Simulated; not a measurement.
**Se: a trial structure relaxed**

The task: take a trial cell of Se to zero force and stress.

Program: an electronic-structure code. Level of theory: DFT PBE, scalar-relativistic, plane waves, PAW. These are calculated values, not measurements.

2 further runs of the same task are left out: 1 that didn't finish, 1 set aside as unsound or not needed.

### 1 The starting structure

Symmetry: P4/mmm, No. 123, tetragonal system. Conventional cell: a = 3.382 Å, b = 3.382 Å, c = 2.430 Å, α = 90.00°, β = 90.00°, γ = 90.00°. Around Se (site symmetry 4/mmm) lie 2 Se at 2.43 Å.

Structure file:

```cif
data_structure
_symmetry_space_group_name_H-M 'P4/mmm'
_symmetry_Int_Tables_number 123
_cell_length_a 3.3823
_cell_length_b 3.3823
_cell_length_c 2.4303
_cell_angle_alpha 90.000
_cell_angle_beta 90.000
_cell_angle_gamma 90.000
_cell_volume 27.80
loop_
_atom_site_label
_atom_site_type_symbol
_atom_site_symmetry_multiplicity
_atom_site_Wyckoff_symbol
_atom_site_fract_x
_atom_site_fract_y
_atom_site_fract_z
_atom_site_occupancy
Se1 Se 1 b 0.00000 0.00000 0.50000 1
```

Recipe of the guess: random cell by space group and Wyckoff sites (P4/mmm, No. 123). The dimensions are guesses.

### 2 A first look at the guess

input.yaml

```yaml
crystal:
  lattice:
    - [3.38231642, 0.0, 0.0]
    - [0.0, 3.38231642, 0.0]
    - [0.0, 0.0, 2.43032484]
  atoms:
    - { symbol: Se, position: [0.0, 0.0, 0.5] }
basis:
  ecutwfc: 420
kpoints:
  mp_grid: { grid: [6, 6, 8] }
hamiltonian:
  xc: pbe
scf:
  occupations: { method: gaussian, width: 0.1 }
  lower_state_search: "off"
output:
  forces: true
  stress: true
  eigenvalues: true
```

The run is started by

```
> dft run input.yaml --threads 1 --pin off --max-ram 2560MiB --backend cpu --events-out ev --progress --plain --runs-dir out
```

Standard output (excerpt; [...] marks lines left out):

```text
[...]
SCF converged after 6 iterations
Free energy (F): -5468.519833 eV
[...]
E sigma→0 (E₀):  -5468.517345 eV
Entropy (-TS):   -0.004975 eV (-4.975 meV/atom)
Fermi energy:    6.219755 eV
[...]
--- Forces (eV/Å), atoms counted from 1 ---
  atom   1  Se    -0.00000000    -0.00000000     0.00000000
[...]
--- Stress (GPa, compression-positive) ---
       -3.172702       0.000000       0.000000
        0.000000      -3.172702       0.000000
        0.000000       0.000000       6.918176
  P = ⅓ Tr σ = 0.1909 GPa (1.909 kbar)
--- Band table (eV; the first three rows and the last of 50) ---
  k-point 0: bands = ["-41.8107", "-41.6776", "-41.6776", "-41.5727", "-41.5711", "-8.8668", "5.1792", "5.1792", "11.0264", "13.1030", "13.6140", "20.3235"]
[...]
```

Wall time 2.4 s (1 thread of Intel Xeon at 2.50GHz (Skylake/Cascade Lake), shared host); peak memory 0.3 GiB.

The probe gives pressure 0.2 GPa, largest force 0.00 eV/Å, gap on this mesh none (metal). A cheap, loose relaxation comes first.

### 3 Rough relaxation on the coarse mesh

Edit input.yaml of step 2 so:

```diff
@@ -20 +20,6 @@
   eigenvalues: true
+relax:
+  adjacent_minimum: "off"
+  f_tol: 0.04
+  max_steps: 70
+  cell: { stress_tol: 0.4 }
```

The run is started by

```
> dft run input.yaml --threads 1 --pin off --max-ram 2560MiB --backend cpu --events-out ev --progress --plain --runs-dir out
```

Standard output:

```text
Warning: RAYON_NUM_THREADS=1 ignored (pool sized by the plan → 1); use --threads N
Engine: dft, x86_64-unknown-linux-gnu
Pseudopotentials: kind: paw
Pseudopotential: Se, paw, valence charge 16, recommended cutoff 420 eV (normal), Se.paw
Functional definition: PBE
  parameter kappa = 0.804
  parameter beta = 0.06672455060314922
  exchange = pbe_x(kappa = kappa, mu = beta*pi^2/3)
  correlation = pbe_c(beta = beta)
Crystal: 1 atoms, lattice volume = 27.803 Å³
Basis set: ecut = 420 eV, 521 PW (Γ), exchange–correlation on 48×48×36 points (8 copies of the dense FFT grid, shifted against one another)
Bands: 12, of which v1, the nominal top of the filled ones, is band 8 counted from 1 (7 counted from 0)
Symmetry: 16 space group operations
Space group: P4/mmm (ITA 123), of the structure as read, at distance tolerance 3.0e-5 Å
k-points: 50 of 288
Non-local potential: Se, projectors of the file, l = 0: 2, l = 1: 2, l = 2: 3, l = 3: 1
PAW form: soft (Blöchl's): semilocal exchange-correlation on the pseudo side does not see the compensation charge
PAW one-centre angular grid: Se, 590 points (default); XC on 64 Gauss nodes
Initial density: superposition of atomic densities (neutral atoms: chi_scale 0, normalization atom), corrected by the library's trained network
Initial wavefunctions: pseudopotential atomic-orbital guess
Functional: x = pbe(κ = 0.804, μ = 0.2195149727645171), c = pbe(β = 0.06672455060314922)
SCF iter   1: F=—  HF=-5468.519105 eV  |F-HF|=—  |Δ(HF+E_count)|=         —  Δρ=1.15e-3  dr2=4.46e-4  ethr=1.77e-3  ⟨swp⟩=5.2  Hψ=3615  notcnv=0
preconditioner: auto → LDOS  [metal: Δε(μ)=0.139 eV  Ē_g=14.027 eV  σ=0.100 eV  W_gap=0.49  n_scr=4 (ndim 8)  ℏωp=17.2 eV  f_vac=0.110  D(μ)=1.01/eV (n_scr^D=4)  β→1.0]
SCF iter   2: F=—  HF=-5468.519806 eV  |F-HF|=—  |Δ(HF+E_count)|=   7.01e-4  Δρ=4.35e-4  dr2=2.40e-5  ethr=2.79e-6  ⟨swp⟩=2.0  Hψ=1287  notcnv=0  defer=1
SCF iter   3: F=—  HF=-5468.519834 eV  |F-HF|=—  |Δ(HF+E_count)|=   2.80e-5  Δρ=8.72e-5  dr2=1.58e-6  ethr=1.50e-7  ⟨swp⟩=2.0  Hψ=994  notcnv=0  defer=1
SCF iter   4: F=—  HF=-5468.519833 eV  |F-HF|=—  |Δ(HF+E_count)|=   1.31e-6  Δρ=3.35e-5  dr2=2.13e-7  ethr=9.89e-9  ⟨swp⟩=2.0  Hψ=994  notcnv=0  defer=1
iter 5 did not close the SCF: its close was put off for the readings that it lacked (scf_convergence_deferred on its scf_iter line)
SCF iter   5: F=-5468.519833 eV  HF=-5468.519833 eV  |F-HF|=2.17e-8  |Δ(HF+E_count)|=   1.14e-7  Δρ=1.66e-5  dr2=3.23e-8  ethr=1.33e-9  ⟨swp⟩=2.0  Hψ=995  notcnv=0  defer=1
SCF iter   6: F=-5468.519833 eV  HF=-5468.519833 eV  |F-HF|=2.88e-9  |Δ(HF+E_count)|=   2.44e-8  Δρ=4.32e-6  dr2=1.54e-9  ethr=2.02e-10  ⟨swp⟩=2.8  Hψ=2034  notcnv=0
SCF 1 converged in 6 iterations: F = -5468.519833 eV  dr2 = 1.54e-9
relax step   1: F+E_penalty+E_count = -5468.51983281 eV  Δ(F+E_penalty+E_count) = +0.000e0 eV  max|allowed force component| = 0.000e0 eV/Å  Δτ_max = 0.0000 Å  P = +0.191 GPa  Ω = 27.803 Å³  (6 SCF iters, dr2 threshold 1.00e-7 eV, accepted)
Crystal: 1 atoms, lattice volume = 25.674 Å³
Basis set: ecut = 420 eV, 505 PW (Γ), exchange–correlation on 48×48×36 points (8 copies of the dense FFT grid, shifted against one another)
Initial density: handed on by an earlier stage of this run
Initial wavefunctions: those handed on with the density
iter 1 solved again at ethr=2.42e-5 eV; its pass at ethr=3.10e-3 eV (dr2=3.87e-3 eV) is discarded
SCF iter   1: F=—  HF=-5468.632028 eV  |F-HF|=—  |Δ(HF+E_count)|=         —  Δρ=4.74e-3  dr2=3.62e-3  ethr=2.42e-5  ⟨swp⟩=2.1  Hψ=4971  notcnv=0
preconditioner: auto → LDOS  [metal: Δε(μ)=0.059 eV  Ē_g=14.281 eV  σ=0.100 eV  W_gap=0.32  n_scr=4 (ndim 8)  ℏωp=18.0 eV  f_vac=0.067  D(μ)=0.97/eV (n_scr^D=6)  β→1.0]
SCF iter   2: F=—  HF=-5468.631699 eV  |F-HF|=—  |Δ(HF+E_count)|=   3.29e-4  Δρ=1.38e-3  dr2=3.07e-4  ethr=2.26e-5  ⟨swp⟩=2.0  Hψ=801  notcnv=0
SCF iter   3: F=—  HF=-5468.631797 eV  |F-HF|=—  |Δ(HF+E_count)|=   9.84e-5  Δρ=2.32e-4  dr2=7.16e-6  ethr=1.92e-6  ⟨swp⟩=2.0  Hψ=729  notcnv=0
SCF iter   4: F=—  HF=-5468.631814 eV  |F-HF|=—  |Δ(HF+E_count)|=   1.66e-5  Δρ=3.52e-5  dr2=2.01e-7  ethr=4.48e-8  ⟨swp⟩=2.6  Hψ=920  notcnv=0
SCF iter   5: F=-5468.631814 eV  HF=-5468.631814 eV  |F-HF|=1.59e-8  |Δ(HF+E_count)|=   5.24e-9  Δρ=9.09e-6  dr2=1.10e-8  ethr=6.25e-10  ⟨swp⟩=6.4  Hψ=3165  notcnv=0
SCF 2 converged in 5 iterations: F = -5468.631814 eV  dr2 = 1.10e-8
relax step   2: F+E_penalty+E_count = -5468.63181396 eV  Δ(F+E_penalty+E_count) = -1.120e-1 eV  max|allowed force component| = 0.000e0 eV/Å  Δτ_max = 0.0000 Å  P = +0.353 GPa  Ω = 25.674 Å³  energy of the carried Pulay correction = +1.061e-4 eV  (5 SCF iters, dr2 threshold 1.00e-7 eV, accepted)
Crystal: 1 atoms, lattice volume = 23.977 Å³
Basis set: ecut = 420 eV, 473 PW (Γ), exchange–correlation on 48×48×36 points (8 copies of the dense FFT grid, shifted against one another)
iter 1 solved again at ethr=4.19e-5 eV; its pass at ethr=3.10e-3 eV (dr2=6.70e-3 eV) is discarded
SCF iter   1: F=—  HF=-5468.827557 eV  |F-HF|=—  |Δ(HF+E_count)|=         —  Δρ=5.39e-3  dr2=6.24e-3  ethr=4.19e-5  ⟨swp⟩=1.8  Hψ=5244  notcnv=0
preconditioner: auto → none  [insulator: Δε(μ)=0.263 eV  Ē_g=14.503 eV  σ=0.100 eV  W_gap=0.90  n_scr=6 (ndim 8)  ℏωp=18.6 eV  f_vac=0.036  D(μ)=0.39/eV (n_scr^D=0)  ε∞_Penn≈2.6]
SCF iter   2: F=—  HF=-5468.825515 eV  |F-HF|=—  |Δ(HF+E_count)|=   2.04e-3  Δρ=1.84e-3  dr2=6.11e-4  ethr=3.90e-5  ⟨swp⟩=1.9  Hψ=695  notcnv=0
SCF iter   3: F=—  HF=-5468.825475 eV  |F-HF|=—  |Δ(HF+E_count)|=   3.98e-5  Δρ=3.01e-4  dr2=1.51e-5  ethr=3.82e-6  ⟨swp⟩=2.0  Hψ=746  notcnv=0
SCF iter   4: F=—  HF=-5468.825478 eV  |F-HF|=—  |Δ(HF+E_count)|=   2.97e-6  Δρ=7.10e-5  dr2=1.53e-6  ethr=9.46e-8  ⟨swp⟩=2.1  Hψ=939  notcnv=0
SCF iter   5: F=-5468.825477 eV  HF=-5468.825477 eV  |F-HF|=3.25e-8  |Δ(HF+E_count)|=   6.18e-7  Δρ=1.44e-5  dr2=6.33e-8  ethr=6.25e-10  ⟨swp⟩=5.2  Hψ=3502  notcnv=0
SCF 3 converged in 5 iterations: F = -5468.825477 eV  dr2 = 6.33e-8
relax step   3: F+E_penalty+E_count = -5468.82547725 eV  Δ(F+E_penalty+E_count) = -1.937e-1 eV  max|allowed force component| = 0.000e0 eV/Å  Δτ_max = 0.0000 Å  P = +0.053 GPa  Ω = 23.977 Å³  energy of the carried Pulay correction = +1.961e-4 eV  (5 SCF iters, dr2 threshold 1.00e-7 eV, accepted)
Crystal: 1 atoms, lattice volume = 22.395 Å³
Basis set: ecut = 420 eV, 429 PW (Γ), exchange–correlation on 48×48×36 points (8 copies of the dense FFT grid, shifted against one another)
iter 1 solved again at ethr=3.88e-6 eV; its pass at ethr=3.10e-3 eV (dr2=6.21e-4 eV) is discarded
SCF iter   1: F=—  HF=-5468.869459 eV  |F-HF|=—  |Δ(HF+E_count)|=         —  Δρ=1.83e-3  dr2=6.47e-4  ethr=3.88e-6  ⟨swp⟩=2.6  Hψ=5770  notcnv=0
preconditioner: auto → LDOS  [metal: Δε(μ)=0.083 eV  Ē_g=14.770 eV  σ=0.100 eV  W_gap=0.44  n_scr=6 (ndim 8)  ℏωp=19.2 eV  f_vac=0.020  D(μ)=0.78/eV (n_scr^D=6)  β→1.0]
SCF iter   2: F=—  HF=-5468.869653 eV  |F-HF|=—  |Δ(HF+E_count)|=   1.94e-4  Δρ=3.74e-4  dr2=2.87e-5  ethr=3.88e-6  ⟨swp⟩=2.1  Hψ=734  notcnv=0
SCF iter   3: F=—  HF=-5468.869660 eV  |F-HF|=—  |Δ(HF+E_count)|=   6.26e-6  Δρ=9.70e-5  dr2=2.14e-6  ethr=1.80e-7  ⟨swp⟩=2.0  Hψ=994  notcnv=0
SCF iter   4: F=—  HF=-5468.869659 eV  |F-HF|=—  |Δ(HF+E_count)|=   1.04e-6  Δρ=2.96e-5  dr2=1.09e-7  ethr=1.34e-8  ⟨swp⟩=2.0  Hψ=997  notcnv=0
SCF iter   5: F=-5468.869658 eV  HF=-5468.869658 eV  |F-HF|=1.20e-8  |Δ(HF+E_count)|=   2.90e-7  Δρ=7.50e-6  dr2=6.84e-9  ethr=6.25e-10  ⟨swp⟩=6.9  Hψ=3359  notcnv=0
SCF 4 converged in 5 iterations: F = -5468.869658 eV  dr2 = 6.84e-9
relax step   4: F+E_penalty+E_count = -5468.86965837 eV  Δ(F+E_penalty+E_count) = -4.418e-2 eV  max|allowed force component| = 0.000e0 eV/Å  Δτ_max = 0.0000 Å  P = +1.558 GPa  Ω = 22.395 Å³  energy of the carried Pulay correction = +2.853e-4 eV  (5 SCF iters, dr2 threshold 1.00e-7 eV, accepted)
Crystal: 1 atoms, lattice volume = 23.537 Å³
Basis set: ecut = 420 eV, 445 PW (Γ), exchange–correlation on 48×48×36 points (8 copies of the dense FFT grid, shifted against one another)
iter 1 solved again at ethr=2.69e-6 eV; its pass at ethr=3.10e-3 eV (dr2=4.30e-4 eV) is discarded
SCF iter   1: F=—  HF=-5468.878468 eV  |F-HF|=—  |Δ(HF+E_count)|=         —  Δρ=1.21e-3  dr2=4.41e-4  ethr=2.69e-6  ⟨swp⟩=2.7  Hψ=5394  notcnv=0
preconditioner: auto → LDOS  [metal: Δε(μ)=0.021 eV  Ē_g=14.510 eV  σ=0.100 eV  W_gap=0.12  n_scr=6 (ndim 8)  ℏωp=18.7 eV  f_vac=0.034  D(μ)=1.00/eV (n_scr^D=6)  β→1.0]
SCF iter   2: F=—  HF=-5468.878461 eV  |F-HF|=—  |Δ(HF+E_count)|=   6.14e-6  Δρ=3.41e-4  dr2=2.91e-5  ethr=2.69e-6  ⟨swp⟩=2.1  Hψ=950  notcnv=0
SCF iter   3: F=—  HF=-5468.878472 eV  |F-HF|=—  |Δ(HF+E_count)|=   1.04e-5  Δρ=1.33e-4  dr2=5.97e-6  ethr=1.82e-7  ⟨swp⟩=2.0  Hψ=995  notcnv=0
SCF iter   4: F=—  HF=-5468.878458 eV  |F-HF|=—  |Δ(HF+E_count)|=   1.44e-5  Δρ=4.37e-5  dr2=2.55e-7  ethr=3.73e-8  ⟨swp⟩=2.0  Hψ=995  notcnv=0
SCF iter   5: F=-5468.878458 eV  HF=-5468.878458 eV  |F-HF|=4.10e-9  |Δ(HF+E_count)|=   5.53e-7  Δρ=5.33e-6  dr2=5.22e-9  ethr=6.25e-10  ⟨swp⟩=6.9  Hψ=3272  notcnv=0
SCF 5 converged in 5 iterations: F = -5468.878458 eV  dr2 = 5.22e-9
relax step   5: F+E_penalty+E_count = -5468.87845806 eV  Δ(F+E_penalty+E_count) = -8.800e-3 eV  max|allowed force component| = 0.000e0 eV/Å  Δτ_max = 0.0000 Å  P = -1.278 GPa  Ω = 23.537 Å³  energy of the carried Pulay correction = +2.191e-4 eV  (5 SCF iters, dr2 threshold 1.00e-7 eV, accepted)
Crystal: 1 atoms, lattice volume = 23.059 Å³
iter 1 solved again at ethr=4.78e-7 eV; its pass at ethr=3.10e-3 eV (dr2=7.65e-5 eV) is discarded
SCF iter   1: F=—  HF=-5468.880404 eV  |F-HF|=—  |Δ(HF+E_count)|=         —  Δρ=4.74e-4  dr2=6.96e-5  ethr=4.78e-7  ⟨swp⟩=3.4  Hψ=4984  notcnv=0
preconditioner: auto → LDOS  [metal: Δε(μ)=0.043 eV  Ē_g=14.630 eV  σ=0.100 eV  W_gap=0.23  n_scr=6 (ndim 8)  ℏωp=18.9 eV  f_vac=0.029  D(μ)=0.98/eV (n_scr^D=6)  β→1.0]
SCF iter   2: F=—  HF=-5468.880383 eV  |F-HF|=—  |Δ(HF+E_count)|=   2.09e-5  Δρ=1.38e-4  dr2=4.03e-6  ethr=4.35e-7  ⟨swp⟩=2.0  Hψ=995  notcnv=0
SCF iter   3: F=—  HF=-5468.880386 eV  |F-HF|=—  |Δ(HF+E_count)|=   2.35e-6  Δρ=5.82e-5  dr2=1.21e-6  ethr=2.52e-8  ⟨swp⟩=2.0  Hψ=995  notcnv=0
SCF iter   4: F=-5468.880384 eV  HF=-5468.880384 eV  |F-HF|=5.89e-8  |Δ(HF+E_count)|=   1.99e-6  Δρ=1.48e-5  dr2=2.92e-8  ethr=6.25e-10  ⟨swp⟩=5.1  Hψ=3722  notcnv=0
SCF 6 converged in 4 iterations: F = -5468.880384 eV  dr2 = 2.92e-8
relax step   6: F+E_penalty+E_count = -5468.88038388 eV  Δ(F+E_penalty+E_count) = -1.926e-3 eV  max|allowed force component| = 0.000e0 eV/Å  Δτ_max = 0.0000 Å  P = -0.023 GPa  Ω = 23.059 Å³  energy of the carried Pulay correction = +2.467e-4 eV  (4 SCF iters, dr2 threshold 1.00e-7 eV, accepted)
Basis set: ecut = 420 eV, 445 PW (Γ), exchange–correlation on 40×40×36 points (8 copies of the dense FFT grid, shifted against one another)
Initial wavefunctions: pseudopotential atomic-orbital guess (no wavefunctions were taken with the density)
iter 1 solved again at ethr=8.75e-8 eV; its pass at ethr=3.10e-3 eV (dr2=1.40e-5 eV) is discarded
SCF iter   1: F=—  HF=-5468.879487 eV  |F-HF|=—  |Δ(HF+E_count)|=         —  Δρ=7.89e-4  dr2=3.40e-6  ethr=8.75e-8  ⟨swp⟩=2.9  Hψ=5012  notcnv=0
preconditioner: auto → LDOS  [metal: Δε(μ)=0.043 eV  Ē_g=14.628 eV  σ=0.100 eV  W_gap=0.23  n_scr=6 (ndim 8)  ℏωp=18.9 eV  f_vac=0.030  D(μ)=0.98/eV (n_scr^D=6)  β→1.0]
SCF iter   2: F=—  HF=-5468.880185 eV  |F-HF|=—  |Δ(HF+E_count)|=   6.98e-4  Δρ=1.74e-5  dr2=6.55e-8  ethr=2.12e-8  ⟨swp⟩=2.0  Hψ=990  notcnv=0
SCF iter   3: F=—  HF=-5468.880185 eV  |F-HF|=—  |Δ(HF+E_count)|=   3.44e-7  Δρ=1.47e-5  dr2=1.15e-8  ethr=4.09e-10  ⟨swp⟩=2.1  Hψ=1014  notcnv=0
SCF iter   4: F=—  HF=-5468.880185 eV  |F-HF|=—  |Δ(HF+E_count)|=   1.32e-7  Δρ=3.70e-6  dr2=7.04e-10  ethr=7.22e-11  ⟨swp⟩=2.0  Hψ=995  notcnv=0
SCF iter   5: F=-5468.880185 eV  HF=-5468.880185 eV  |F-HF|=1.20e-10  |Δ(HF+E_count)|=   9.15e-9  Δρ=5.15e-7  dr2=1.76e-11  ethr=4.00e-12  ⟨swp⟩=4.0  Hψ=1948  notcnv=0
SCF 7 converged in 5 iterations: F = -5468.880185 eV  dr2 = 1.76e-11
relax step   7: F+E_penalty+E_count = -5468.88018518 eV  Δ(F+E_penalty+E_count) = +1.987e-4 eV  max|allowed force component| = 0.000e0 eV/Å  Δτ_max = 0.0000 Å  P = -0.021 GPa  Ω = 23.059 Å³  stress off target by 1.90e-1 GPa  SCF on the basis re-selected at this cell (its energy is not comparable with the rows above)  (5 SCF iters)
basis re-selected at this cell: Δ(F+E_penalty+E_count) = +1.987e-4 eV, ΔP = +0.001 GPa vs the last step (what re-selecting the basis moved, of the pressure what is left beyond the Pulay correction that the steps carried, after the strain that the cell walked since its last selection, with what the two solves' SCF thresholds leave and, on support functions, any second-order correction that the steps lacked; it is no measure of the basis error at this ecutwfc). The dense FFT grid was sized anew with the basis: this SCF ran on 20×20×18 points, the steps before it on 24×24×18, so part of this shift can come from that change (see relax.cell in the input reference). This SCF's stress stands 1.90e-1 GPa from its target on what of the cell is left free (relax.cell.stress_tol is 4.00e-1 GPa) and its largest allowed force component is 0.00e0 eV/Å (relax.f_tol is 4.00e-2 eV/Å): within both
SCF converged after 5 iterations
Free energy (F): -5468.880185 eV
Harris-Foulkes:  -5468.880185 eV  (|F-HF|=1.20e-10)
Internal energy: -5468.875288 eV  (E = F + TS)
E sigma→0 (E₀):  -5468.877736 eV
Entropy (-TS):   -0.004897 eV (-4.897 meV/atom)
Fermi energy:    9.282155 eV
--- Per-component energies (eV) ---
  E_band       = -373.558044
  E_kinetic    = 116.445161
  E_local      = -2273.393847  (includes V_loc(G=0)·N_el)
  E_nonlocal   = -594.028811
  E_hartree    = 1128.821151
  E_xc         = -103.418872
  E_vxc        = -97.135123  (∫ρ·V_xc dr)
  E_paw        = -1912.260148  (= ΣΔE_a)
  E_vpaw       = 216.913036  (= ΣTr[D̂ρ^β])
  E_aug_tail   = -0.000605  (compensation charges beyond the density's cutoff)
  E_ewald      = -1831.039316
  E_smearing   = -0.004897  (= −TS)
  E_closure    = 0.000000  (closes the sum)
  Σ components = -5468.880185   (vs F -5468.880185, Δ=0.00e0)
--- Forces (eV/Å), atoms counted from 1 ---
  atom   1  Se     0.00000000    -0.00000000     0.00000000
  max |Σ_I F_I| component: 9.86e-32 eV/Å
--- Stress (GPa, compression-positive) ---
        0.062778       0.000000       0.000000
        0.000000       0.062778       0.000000
        0.000000       0.000000      -0.189716
  P = ⅓ Tr σ = -0.0214 GPa (-0.214 kbar)
--- Band table (eV; the first three rows and the last of 50) ---
  k-point 0: bands = ["-39.1147", "-39.0699", "-39.0699", "-39.0605", "-39.0471", "-6.5221", "9.9144", "9.9144", "12.6585", "16.0450", "16.7041", "19.1798"]
  k-point 1: bands = ["-39.1078", "-39.0718", "-39.0718", "-39.0603", "-39.0470", "-6.2432", "10.1452", "10.1452", "10.2007", "16.3781", "16.9845", "22.0445"]
  k-point 2: bands = ["-39.0910", "-39.0763", "-39.0763", "-39.0599", "-39.0466", "-5.4439", "6.5833", "10.7724", "10.7724", "17.3077", "17.7934", "25.4240"]
  k-point 49: bands = ["-39.0866", "-39.0866", "-39.0590", "-39.0536", "-39.0365", "-0.3815", "5.0724", "6.7745", "6.7745", "15.0931", "15.0931", "16.1238"]
--- Relaxed structure (6 steps of the walk, 6 accepted, 1 SCFs on fresh bases) ---
  F+E_penalty+E_count = -5468.88018518 eV   max|allowed force component| = 0.000e0 eV/Å   (the final SCF, on the basis selected at the relaxed cell)
  cell:  # Å, volume = 23.0589 Å³
    - [2.9434910868442885, -3.4404118723772306e-33, 0.0]
    - [-3.4404118723772306e-33, 2.9434910868442885, 0.0]
    - [0.0, 0.0, 2.6614210983742708]
  atoms:
    - { symbol: Se, position: [0.0, 0.0, 0.5] }
```

It took 19 s on 1 thread of Intel Xeon at 2.50GHz (Skylake/Cascade Lake), shared host; peak memory 0.32 GiB.

The steps of the relaxation:

```
step  E - E(step 1) (eV/cell)  largest force component (eV/Å)  pressure (GPa)  volume (Å³)
   1                   0.0000                          0.0000            0.19        27.80
   2                  -0.1120                          0.0000            0.35        25.67
   3                  -0.3056                          0.0000            0.05        23.98
   4                  -0.3498                          0.0000            1.56        22.40
   5                  -0.3586                          0.0000           -1.28        23.54
   6                  -0.3606                          0.0000           -0.02        23.06
   7                  -0.3604                          0.0000           -0.02        23.06
```

Step 1 is the start. Step 7 repeats the geometry before it on a plane-wave basis chosen anew for that cell, so its energy need not be comparable with the rows above.

|  | before | after | change |
| --- | --- | --- | --- |
| a (Å) | 3.382 | 2.943 | -13.0 % |
| b (Å) | 3.382 | 2.943 | -13.0 % |
| c (Å) | 2.430 | 2.661 | +9.5 % |
| volume (Å³/atom) | 27.80 | 23.06 | -17.1 % |
| shortest distance (Å) | 2.430 | 2.661 | +9.5 % |
| space group (0.01 Å) | P4/mmm | P4/mmm | same |

Forces and stress were held to the start's 16 operations: a distortion of lower symmetry was not tested.

[end of part 1 of 2]
